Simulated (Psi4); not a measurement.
# UHF/def2-SV(P) (sweep point 1) run of GeH3S (SMILES [S][GeH3])

What is the vertical electron affinity of GeH3S at UHF/def2-SV(P) (sweep point 1)? Input form: a Python script.

The calculation is run with Psi4 1.11.

## (1) The structure to begin with

GeH3S: 5 atoms, total charge 0, spin state doublet. SMILES: `[S][GeH3]`. Geometry: relaxed at PBE0-D4/def2-TZVP.

Bond lengths: S1–Ge2 2.210 Å, Ge2–H3 1.536 Å, Ge2–H4 1.538 Å, Ge2–H5 1.536 Å. Angles: S1–Ge2–H3 110.7°, S1–Ge2–H4 104.4°, S1–Ge2–H5 110.7°, H3–Ge2–H4 110.3°, H3–Ge2–H5 110.4°, H4–Ge2–H5 110.3°.

## (2) The energy at UHF/def2-SV(P) (sweep point 1)

File calc.py:

```python
import psi4

psi4.set_memory(1600000000)
psi4.set_num_threads(1)
psi4.set_output_file('run.log', False)

geom = psi4.geometry("""
0 2
S      1.402000    -0.324400     1.480500
Ge    -0.107800     0.003300    -0.099700
H     -1.018500     1.187500     0.257300
H      0.717800     0.325900    -1.356400
H     -0.943600    -1.265900    -0.323200
units angstrom
symmetry c1
""")

psi4.set_options({
    'basis': 'def2-SV(P)',
    'reference': 'uhf',
    'puream': True,
    'scf_type': 'pk',
    'maxiter': 150,
})

e_tot = psi4.energy("hf")
print(f'total energy {e_tot:.8f} hartree = {e_tot * 27.211386:.5f} eV')
```

On the command line:

```console
$ python calc.py
```

run.log:

```text
h
    h
    h

    -----------------------------------------------------------------------

    Memory:     1.5 GiB
    Threads:    1
                ecpint, einsums, f̶o̶r̶t̶e̶, gauxc, gcp, g̶d̶m̶a̶, geometric, g̶p̶u̶_̶d̶f̶c̶c̶,
                i̶n̶t̶e̶g̶r̶a̶t̶o̶r̶x̶x̶, i̶p̶i̶, libefp, m̶d̶i̶, m̶p̶2̶d̶, m̶r̶c̶c̶, ooo,
                o̶p̶e̶n̶f̶e̶r̶m̶i̶o̶n̶p̶s̶i̶4̶, pcmsolver, p̶s̶i̶4̶f̶o̶c̶k̶c̶i̶, p̶s̶i̶x̶a̶s̶,
                p̶y̶e̶i̶n̶s̶u̶m̶s̶, r̶e̶s̶p̶, s̶i̶m̶i̶n̶t̶, s̶n̶s̶m̶p̶2̶,
                v̶2̶r̶d̶m̶_̶c̶a̶s̶s̶c̶f̶

   => Loading Basis Set <=

    Name: DEF2-SV(P)
    Role: ORBITAL
    Keyword: BASIS

         ---------------------------------------------------------
                                   SCF
                              UHF Reference
                        1 Threads,   1525 MiB Core
         ---------------------------------------------------------

  ==> Geometry <==

    Molecular point group: c1
    Full point group: C1

    Geometry (in Angstrom), charge = 0, multiplicity = 2:

       Center              X                  Y                   Z               Mass
    ------------   -----------------  -----------------  -----------------  -----------------
         S            1.075125459358    -0.233703521615     1.126731735760    31.972071174400
         GE          -0.434674540642     0.093996478385    -0.453468264240    73.921177761000
         H           -1.345374540642     1.278196478385    -0.096468264240     1.007825032230
         H            0.390925459358     0.416596478385    -1.710168264240     1.007825032230
         H           -1.270474540642    -1.175203521615    -0.676968264240     1.007825032230

  Running in c1 symmetry.

  Rotational constants: A =      2.63482  B =      0.14514  C =      0.14513 [cm^-1]
  Rotational constants: A =  78989.95737  B =   4351.31830  C =   4350.81149 [MHz]
  Nuclear repulsion =  164.574407384303015

  Charge       = 0
  Multiplicity = 2
  Electrons    = 51
  Nalpha       = 26
  Nbeta        = 25

  ==> Algorithm <==

  SCF Algorithm Type is PK.
  DIIS enabled.
  MOM disabled.
  Fractional occupation disabled.
  Guess Type is SAD.
  Energy threshold   = 1.00e-06
  Density threshold  = 1.00e-06
  Integral threshold = 1.00e-12

  ==> Primary Basis <==

  Basis Set: DEF2-SV(P)
    Blend: DEF2-SV(P)
    Number of shells: 26
    Number of basis functions: 56
    Number of Cartesian functions: 60
    Spherical Harmonics?: true
    Max angular momentum: 2

  ==> Integral Setup <==

  Using in-core PK algorithm.
   Calculation information:
      Number of atoms:                   5
      Number of AO shells:              26
      Number of primitives:             60
      Number of atomic orbitals:        60
      Number of basis functions:        56

      Integral cutoff                 1.00e-12
      Number of threads:                 1

  Performing in-core PK
  Using 2548812 doubles for integral storage.
  We computed 58033 shell quartets total.
  Whereas there are 61776 unique shell quartets.

  ==> DiskJK: Disk-Based J/K Matrices <==

    J tasked:                  Yes
    K tasked:                  Yes
    wK tasked:                  No
    Memory [MiB]:             1144
    Schwarz Cutoff:          1E-12

  Minimum eigenvalue in the overlap matrix is 1.2208498010E-02.
  Reciprocal condition number of the overlap matrix is 3.1222092385E-03.
    Using symmetric orthogonalization.

  ==> Pre-Iterations <==

  SCF Guess: Superposition of Atomic Densities via on-the-fly atomic UHF (no occupation information).

   -------------------------
    Irrep   Nso     Nmo
   -------------------------
     A         56      56
   -------------------------
    Total      56      56
   -------------------------

  ==> Iterations <==

                        Total Energy        Delta E     RMS |[F,P]|

   @UHF iter SAD: -2469.93339483586124   -2.46993e+03   0.00000e+00
   @UHF iter   1: -2473.13234206868401   -3.19895e+00   3.70087e-02 DIIS/ADIIS
   @UHF iter   2: -2473.72580738113675   -5.93465e-01   3.06581e-02 DIIS/ADIIS
   @UHF iter   3: -2474.23141070688553   -5.05603e-01   2.70234e-03 DIIS/ADIIS
   @UHF iter   4: -2474.23796844585650   -6.55774e-03   2.98388e-04 DIIS/ADIIS
   @UHF iter   5: -2474.23834868197901   -3.80236e-04   8.36044e-05 DIIS
   @UHF iter   6: -2474.23838834212438   -3.96601e-05   2.81303e-05 DIIS
   @UHF iter   7: -2474.23839378283583   -5.44071e-06   1.05657e-05 DIIS
   @UHF iter   8: -2474.23839466147547   -8.78640e-07   4.54098e-06 DIIS
   @UHF iter   9: -2474.23839485063399   -1.89159e-07   1.72675e-06 DIIS
   @UHF iter  10: -2474.23839488027397   -2.96400e-08   4.98079e-07 DIIS
  Energy and wave function converged.

  ==> Post-Iterations <==

   @Spin Contamination Metric:   8.314628699E-03
   @S^2 Expected:                7.500000000E-01
   @S^2 Observed:                7.583146287E-01
   @S   Expected:                5.000000000E-01
   @S   Observed:                5.000000000E-01

    Orbital Energies [Eh]
    ---------------------

    Alpha Occupied:

       1A   -405.220498     2A    -91.932791     3A    -52.149926
       4A    -46.251131     5A    -46.250580     6A    -46.250418
       7A     -8.968864     8A     -7.208195     9A     -6.669829
      10A     -6.652409    11A     -6.649603    12A     -5.187294
      13A     -5.185623    14A     -5.185115    15A     -1.661541
      16A     -1.660455    17A     -1.659968    18A     -1.655849
      19A     -1.655691    20A     -0.964460    21A     -0.720654
      22A     -0.515162    23A     -0.499812    24A     -0.453457
      25A     -0.438855    26A     -0.385870

    Alpha Virtual:

      27A      0.133985    28A      0.172926    29A      0.183372
      30A      0.188860    31A      0.309221    32A      0.423197
      33A      0.426739    34A      0.439434    35A      0.493757
      36A      0.506137    37A      0.632611    38A      0.637155
      39A      0.637409    40A      0.666740    41A      0.834129
      42A      0.866008    43A      0.869337    44A      0.886983
      45A      0.925353    46A      1.040142    47A      1.067292
      48A      1.100819    49A      1.117041    50A      1.135908
      51A      1.400478    52A      2.747016    53A      2.753533
      54A      2.866707    55A      2.871139    56A      2.917415

    Beta Occupied:

       1A   -405.220714     2A    -91.924136     3A    -52.149894
       4A    -46.251157     5A    -46.250530     6A    -46.250421
       7A     -8.959650     8A     -7.208462     9A     -6.647247
      10A     -6.644842    11A     -6.631714    12A     -5.187736
      13A     -5.185652    14A     -5.185171    15A     -1.661692
      16A     -1.660104    17A     -1.659165    18A     -1.655919
      19A     -1.655594    20A     -0.876847    21A     -0.705226
      22A     -0.497262    23A     -0.490577    24A     -0.435949
      25A     -0.364199

    Beta Virtual:

      26A      0.009950    27A      0.140882    28A      0.183573
      29A      0.189333    30A      0.194512    31A      0.313718
      32A      0.423850    33A      0.426600    34A      0.449343
      35A      0.506263    36A      0.517250    37A      0.637165
      38A      0.640386    39A      0.650135    40A      0.672066
      41A      0.853551    42A      0.925982    43A      0.942396
      44A      0.957068    45A      0.977931    46A      1.074698
      47A      1.099799    48A      1.113835    49A      1.130842
      50A      1.140718    51A      1.415809    52A      2.746204
      53A      2.753284    54A      2.866811    55A      2.870628
      56A      2.916669

    Final Occupation by Irrep:
              A
    DOCC [    25 ]
    SOCC [     1 ]
    NA   [    26 ]
    NB   [    25 ]

  @UHF Final Energy: -2474.23839488027397

   => Energetics <=

    Nuclear Repulsion Energy =            164.5744073843030151
    One-Electron Energy =               -3774.2317117747052180
    Two-Electron Energy =                1135.4189095101280600
    Total Energy =                      -2474.2383948802744271

  UHF NO Occupations:
  HONO-2 :   24  A 1.9996148
  HONO-1 :   25  A 1.9965689
  HONO-0 :   26  A 1.0000000
  LUNO+0 :   27  A 0.0034311
  LUNO+1 :   28  A 0.0003852
  LUNO+2 :   29  A 0.0002457
  LUNO+3 :   30  A 0.0000875

Computation Completed

Properties will be evaluated at   0.000000,   0.000000,   0.000000 [a0]

Properties computed using the SCF density matrix

 Multipole Moments:

 ------------------------------------------------------------------------------------
     Multipole            Electronic (a.u.)      Nuclear  (a.u.)        Total (a.u.)
 ------------------------------------------------------------------------------------

 L = 1.  Multiply by 2.5417464519 to convert [e a0] to [Debye]
 Dipole X            :         -2.4225717            2.0172797           -0.4052921
 Dipole Y            :          0.4793930           -0.4002054            0.0791875
 Dipole Z            :         -2.3393307            1.9523111           -0.3870196
 Magnitude           :                                                    0.5659651

 ------------------------------------------------------------------------------------

	total time  =          2 seconds =       0.03 minutes
```

The script printed:

```text
total energy -2474.23839488 hartree = -67327.45602 eV
```

Wall time 2.8 s (1 thread of Intel Xeon Platinum 8259CL at 2.50GHz (Skylake/Cascade Lake), shared host); peak memory 0.22 GiB.

## (3) The singlet anion

File job.py:

```python
import psi4

psi4.set_memory('1600 MB')
psi4.set_num_threads(1)
psi4.set_output_file('run.log', False)

molecule = psi4.geometry("""
-1 1
S      1.402000    -0.324400     1.480500
Ge    -0.107800     0.003300    -0.099700
H     -1.018500     1.187500     0.257300
H      0.717800     0.325900    -1.356400
H     -0.943600    -1.265900    -0.323200
units angstrom
symmetry c1
""")

psi4.set_options({
    'puream': True,
    'scf_type': 'pk',
})

E = psi4.energy('hf/def2-SV(P)')
print(f'hf/def2-SV(P) energy: {E:.10f} Eh')
```

On the command line:

```console
$ python job.py
```

run.log:

```text
INFO     [psi4.driver.driver:534] Return energy(): -2474.2731646223187

    h
    h
    h

    -----------------------------------------------------------------------

    Memory:     1.5 GiB
    Threads:    1
                ecpint, einsums, f̶o̶r̶t̶e̶, gauxc, gcp, g̶d̶m̶a̶, geometric, g̶p̶u̶_̶d̶f̶c̶c̶,
                i̶n̶t̶e̶g̶r̶a̶t̶o̶r̶x̶x̶, i̶p̶i̶, libefp, m̶d̶i̶, m̶p̶2̶d̶, m̶r̶c̶c̶, ooo,
                o̶p̶e̶n̶f̶e̶r̶m̶i̶o̶n̶p̶s̶i̶4̶, pcmsolver, p̶s̶i̶4̶f̶o̶c̶k̶c̶i̶, p̶s̶i̶x̶a̶s̶,
                p̶y̶e̶i̶n̶s̶u̶m̶s̶, r̶e̶s̶p̶, s̶i̶m̶i̶n̶t̶, s̶n̶s̶m̶p̶2̶,
                v̶2̶r̶d̶m̶_̶c̶a̶s̶s̶c̶f̶

   => Loading Basis Set <=

    Name: DEF2-SV(P)
    Role: ORBITAL
    Keyword: BASIS

         ---------------------------------------------------------
                                   SCF
                              RHF Reference
                        1 Threads,   1525 MiB Core
         ---------------------------------------------------------

  ==> Geometry <==

    Molecular point group: c1
    Full point group: C1

    Geometry (in Angstrom), charge = -1, multiplicity = 1:

       Center              X                  Y                   Z               Mass
    ------------   -----------------  -----------------  -----------------  -----------------
         S            1.075125459358    -0.233703521615     1.126731735760    31.972071174400
         GE          -0.434674540642     0.093996478385    -0.453468264240    73.921177761000
         H           -1.345374540642     1.278196478385    -0.096468264240     1.007825032230
         H            0.390925459358     0.416596478385    -1.710168264240     1.007825032230
         H           -1.270474540642    -1.175203521615    -0.676968264240     1.007825032230

  Running in c1 symmetry.

  Rotational constants: A =      2.63482  B =      0.14514  C =      0.14513 [cm^-1]
  Rotational constants: A =  78989.95737  B =   4351.31830  C =   4350.81149 [MHz]
  Nuclear repulsion =  164.574407384303015

  Charge       = -1
  Multiplicity = 1
  Electrons    = 52
  Nalpha       = 26
  Nbeta        = 26

  ==> Algorithm <==

  SCF Algorithm Type is PK.
  DIIS enabled.
  MOM disabled.
  Fractional occupation disabled.
  Guess Type is SAD.
  Energy threshold   = 1.00e-06
  Density threshold  = 1.00e-06
  Integral threshold = 1.00e-12

  ==> Primary Basis <==

  Basis Set: DEF2-SV(P)
    Blend: DEF2-SV(P)
    Number of shells: 26
    Number of basis functions: 56
    Number of Cartesian functions: 60
    Spherical Harmonics?: true
    Max angular momentum: 2

  ==> Integral Setup <==

  Using in-core PK algorithm.
   Calculation information:
      Number of atoms:                   5
      Number of AO shells:              26
      Number of primitives:             60
      Number of atomic orbitals:        60
      Number of basis functions:        56

      Integral cutoff                 1.00e-12
      Number of threads:                 1

  Performing in-core PK
  Using 2548812 doubles for integral storage.
  We computed 58033 shell quartets total.
  Whereas there are 61776 unique shell quartets.

  ==> DiskJK: Disk-Based J/K Matrices <==

    J tasked:                  Yes
    K tasked:                  Yes
    wK tasked:                  No
    Memory [MiB]:             1144
    Schwarz Cutoff:          1E-12

  Minimum eigenvalue in the overlap matrix is 1.2208498010E-02.
  Reciprocal condition number of the overlap matrix is 3.1222092385E-03.
    Using symmetric orthogonalization.

  ==> Pre-Iterations <==

  SCF Guess: Superposition of Atomic Densities via on-the-fly atomic UHF (no occupation information).

   -------------------------
    Irrep   Nso     Nmo
   -------------------------
     A         56      56
   -------------------------
    Total      56      56
   -------------------------

  ==> Iterations <==

                        Total Energy        Delta E     RMS |[F,P]|

   @RHF iter SAD: -2469.93339483586124   -2.46993e+03   0.00000e+00
   @RHF iter   1: -2473.11540622177745   -3.18201e+00   3.72586e-02 ADIIS/DIIS
   @RHF iter   2: -2473.75457514091750   -6.39169e-01   3.09006e-02 ADIIS/DIIS
   @RHF iter   3: -2474.26569951975671   -5.11124e-01   3.01215e-03 ADIIS/DIIS
   @RHF iter   4: -2474.27279054776636   -7.09103e-03   3.24883e-04 ADIIS/DIIS
   @RHF iter   5: -2474.27310727526992   -3.16728e-04   1.03051e-04 ADIIS/DIIS
   @RHF iter   6: -2474.27315623073537   -4.89555e-05   3.29556e-05 DIIS
   @RHF iter   7: -2474.27316390476653   -7.67403e-06   9.71877e-06 DIIS
   @RHF iter   8: -2474.27316456757762   -6.62811e-07   2.63226e-06 DIIS
   @RHF iter   9: -2474.27316462231875   -5.47411e-08   4.12415e-07 DIIS
  Energy and wave function converged.

  ==> Post-Iterations <==

    Orbital Energies [Eh]
    ---------------------

    Doubly Occupied:

       1A   -405.000884     2A    -91.603018     3A    -51.929258
       4A    -46.030258     5A    -46.030215     6A    -46.030056
       7A     -8.635959     8A     -6.987824     9A     -6.324654
      10A     -6.321838    11A     -6.321786    12A     -4.966002
      13A     -4.965983    14A     -4.965037    15A     -1.440845
      16A     -1.440820    17A     -1.437961    18A     -1.436121
      19A     -1.435903    20A     -0.632857    21A     -0.492796
      22A     -0.298228    23A     -0.295437    24A     -0.170230
      25A     -0.087370    26A     -0.086294

    Virtual:

      27A      0.339894    28A      0.372790    29A      0.380826
      30A      0.391299    31A      0.507188    32A      0.611214
      33A      0.613147    34A      0.671673    35A      0.733541
      36A      0.735860    37A      0.840543    38A      0.842560
      39A      0.864607    40A      0.907212    41A      1.075525
      42A      1.188767    43A      1.193102    44A      1.232290
      45A      1.233993    46A      1.335314    47A      1.343651
      48A      1.367829    49A      1.383366    50A      1.387018
      51A      1.685678    52A      2.966102    53A      2.975059
      54A      3.085018    55A      3.089250    56A      3.136996

    Final Occupation by Irrep:
              A
    DOCC [    26 ]
    NA   [    26 ]
    NB   [    26 ]

  @RHF Final Energy: -2474.27316462231875

   => Energetics <=

    Nuclear Repulsion Energy =            164.5744073843030151
    One-Electron Energy =               -3786.9599077628063242
    Two-Electron Energy =                1148.1123357561848479
    Total Energy =                      -2474.2731646223182906

Computation Completed

Properties will be evaluated at   0.000000,   0.000000,   0.000000 [a0]

Properties computed using the SCF density matrix

 Multipole Moments:

 ------------------------------------------------------------------------------------
     Multipole            Electronic (a.u.)      Nuclear  (a.u.)        Total (a.u.)
 ------------------------------------------------------------------------------------

 L = 1.  Multiply by 2.5417464519 to convert [e a0] to [Debye]
 Dipole X            :         -3.3688399            2.0172797           -1.3515602
 Dipole Y            :          0.6825883           -0.4002054            0.2823829
 Dipole Z            :         -3.3203593            1.9523111           -1.3680483
 Magnitude           :                                                    1.9437107

 ------------------------------------------------------------------------------------

	total time  =          2 seconds =       0.03 minutes
```

Standard output:

```text
hf/def2-SV(P) energy: -2474.2731646223 Eh
```

Wall time 2.7 s (1 thread of Intel Xeon Platinum 8259CL at 2.50GHz (Skylake/Cascade Lake), shared host); peak memory 0.22 GiB.

## (4) What came out

At UHF/def2-SV(P) (sweep point 1):

| quantity | value |
| --- | --- |
| doublet GeH3S: total energy | -2474.23839 Eh |
| doublet GeH3S: dipole moment | 1.44 D |
| doublet GeH3S: HOMO energy (highest over α and β) | -9.91 eV |
| doublet GeH3S: LUMO energy (lowest over α and β) | 0.27 eV |
| doublet GeH3S: ⟨S²⟩ | 0.758 |
| singlet anion: total energy | -2474.27316 Eh |
| singlet anion: HOMO energy | -2.35 eV |
| singlet anion: LUMO energy | 9.25 eV |
| singlet anion: HOMO–LUMO gap (to an unbound level, set by the basis) | 11.60 eV |
| vertical electron affinity (to the singlet anion) | 0.946 eV |

At fixed nuclei the extra electron is bound by 0.95 eV (21.8 kcal/mol). The basis has no diffuse functions, so the error can be as large as this value.
